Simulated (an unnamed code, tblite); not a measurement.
## A script for MgZn$_{3}$S$_{4}$ (GFN1-xTB)

These are simulated results from tblite 0.8.0, not measurements. The cell was built from a prototype and was relaxed with r2SCAN in plane waves (unnamed code). It may be hypothetical. All runs are without spin polarisation.

Space group Pm-3m (No. 221), cubic; conventional cell a = 5.099 Å, 16.57 Å³ an atom. Mg is surrounded by 6 S at 2.55 Å; S is surrounded by 6 Zn at 2.55 Å; Zn is surrounded by 6 S at 2.55 Å; S is surrounded by 2 Mg at 2.55 Å and 4 Zn at 2.55 Å.

tblite solves periodic systems at the zone centre alone, so the script builds a cluster of 2×2×2 conventional cells (64 atoms), which folds in a coarse mesh of k points.

Input script:

```python
import json
from ase import Atoms
from ase.build import make_supercell
from ase.units import Bohr, GPa, Hartree
from tblite.interface import Calculator

atoms = Atoms(['Mg', 'S', 'Zn', 'S', 'Zn', 'S', 'Zn', 'S'],
              cell=[[5.09891494, 0.0, 0.0], [0.0, 5.09891494, 0.0], [0.0, 0.0, 5.09891494]],
              scaled_positions=[[0.0, 0.0, 0.0], [0.5, 0.5, 0.5], [0.5, 0.5, 0.0], [0.0, 0.0, 0.5], [0.5, 0.0, 0.5], [0.0, 0.5, 0.0], [0.0, 0.5, 0.5], [0.5, 0.0, 0.0]],
              pbc=True)
cluster = make_supercell(atoms, [[2, 0, 0], [0, 2, 0], [0, 0, 2]])
calc = Calculator('GFN1-xTB', cluster.numbers, cluster.positions / Bohr, lattice=cluster.cell[:] / Bohr, periodic=cluster.pbc)
calc.set('temperature', 0.02 / Hartree)
calc.set('max-iter', 150)
res = calc.singlepoint()
levels = res.get('orbital-energies') * Hartree
nv = round(res.get('orbital-occupations').sum() / 2)
cells = len(cluster) // len(atoms)
out = {'energy_per_cell': res.get('energy') * Hartree / cells, 'homo': levels[nv - 1], 'lumo': levels[nv],
       'stress': (-res.get('virial') * Hartree / cluster.get_volume() / GPa).tolist(), 'charges': res.get('charges')[:len(atoms)].tolist(), 'electrons': 2 * nv / cells}
json.dump(out, open('results.json', 'w'))
for key, value in out.items():
    print(key, value)
```

Command: `python run.py`.

The log:

```
------------------------------------------------------------
  cycle        total energy    energy error   density error
------------------------------------------------------------
      1     -141.3899942124  -1.4092444E+02   8.4163781E-01
      2     -144.4562446825  -3.0662505E+00   3.4695361E-01
      3     -145.9646243022  -1.5083796E+00   2.3514505E-01
      4     -145.8182584097   1.4636589E-01   1.3200660E-01
      5     -146.1182742468  -3.0001584E-01   4.0733729E-02
      6     -146.1332394655  -1.4965219E-02   1.3779808E-02
      7     -146.1354400182  -2.2005526E-03   8.5305186E-03
      8     -146.1374704584  -2.0304403E-03   4.9717180E-03
      9     -146.1377782033  -3.0774487E-04   1.7199236E-03
     10     -146.1378181417  -3.9938404E-05   9.6820517E-04
     11     -146.1378272113  -9.0696253E-06   6.2668910E-04
     12     -146.1378346734  -7.4620294E-06   2.3653877E-04
     13     -146.1378356055  -9.3218381E-07   8.0080610E-05
     14     -146.1378357244  -1.1888238E-07   5.8016040E-05
     15     -146.1378357344  -9.9395550E-09   5.0369110E-05
     16     -146.1378357517  -1.7286226E-08   2.9451697E-05
     17     -146.1378357569  -5.2853295E-09   2.3269767E-05
     18     -146.1378357655  -8.6012903E-09   5.9024560E-07
------------------------------------------------------------

energy_per_cell -497.07663272271026
homo -11.94262545031704
lumo -11.79046901351186
stress [[8.08598739671633, 9.512884918069868e-08, 9.512891899210049e-08], [9.51288491788772e-08, 8.085987396714343, 9.512836779621633e-08], [9.512891900543819e-08, 9.512836785524979e-08, 8.085987396715286]]
charges [0.4347541693460376, -0.21155393901446662, 0.19866734176261092, -0.27306955444447933, 0.1986673417625553, -0.2730695544417288, 0.19866734176269074, -0.27306955444694436]
electrons 32.0
```

The cycle table is in hartree for the whole cluster, and the lines after it are in eV (the energy for one cell). The printed stress is in GPa and positive in compression, and the pressure is its mean diagonal.

GFN1-xTB gives a gap of 0.15 eV. On the same cell, plane-wave PBE (unnamed code, 6×6×6 k points and the special points) gives no gap (an overlap of 0.25 eV at the points read) and r2SCAN a gap of 0.20 eV; on shared hosts these took about 8.5 and 19 core-seconds on the 8-atom cell. Semilocal gaps usually lie below measured ones. xTB was fitted to molecules, so gaps, charges and pressures of solids can be far off, and the gap also depends on the size of the cluster.

The same script was run on cells scaled at fixed shape and fractional coordinates:

```json
{"volume (Å³/atom)": "14.58", "energy (meV/atom)": "196.5", "pressure (GPa, positive in compression)": "25.37", "gap (eV)": "0.24"}
{"volume (Å³/atom)": "15.58", "energy (meV/atom)": "71.7", "pressure (GPa, positive in compression)": "15.40", "gap (eV)": "0.19"}
{"volume (Å³/atom)": "16.57", "energy (meV/atom)": "0.0", "pressure (GPa, positive in compression)": "8.09", "gap (eV)": "0.15"}
{"volume (Å³/atom)": "17.57", "energy (meV/atom)": "-32.5", "pressure (GPa, positive in compression)": "2.66", "gap (eV)": "0.11"}
{"volume (Å³/atom)": "18.56", "energy (meV/atom)": "-35.8", "pressure (GPa, positive in compression)": "-1.39", "gap (eV)": "0.08"}
```

A Birch-Murnaghan fit puts the minimum at 18.19 Å³/atom, 9.8 % above the given cell, with a bulk modulus of 70.9 GPa at fixed shape.

xTB was fitted mostly to molecules, and a small cluster samples few k points, so gaps, pressures and kinks along a curve can be far from a solid's.
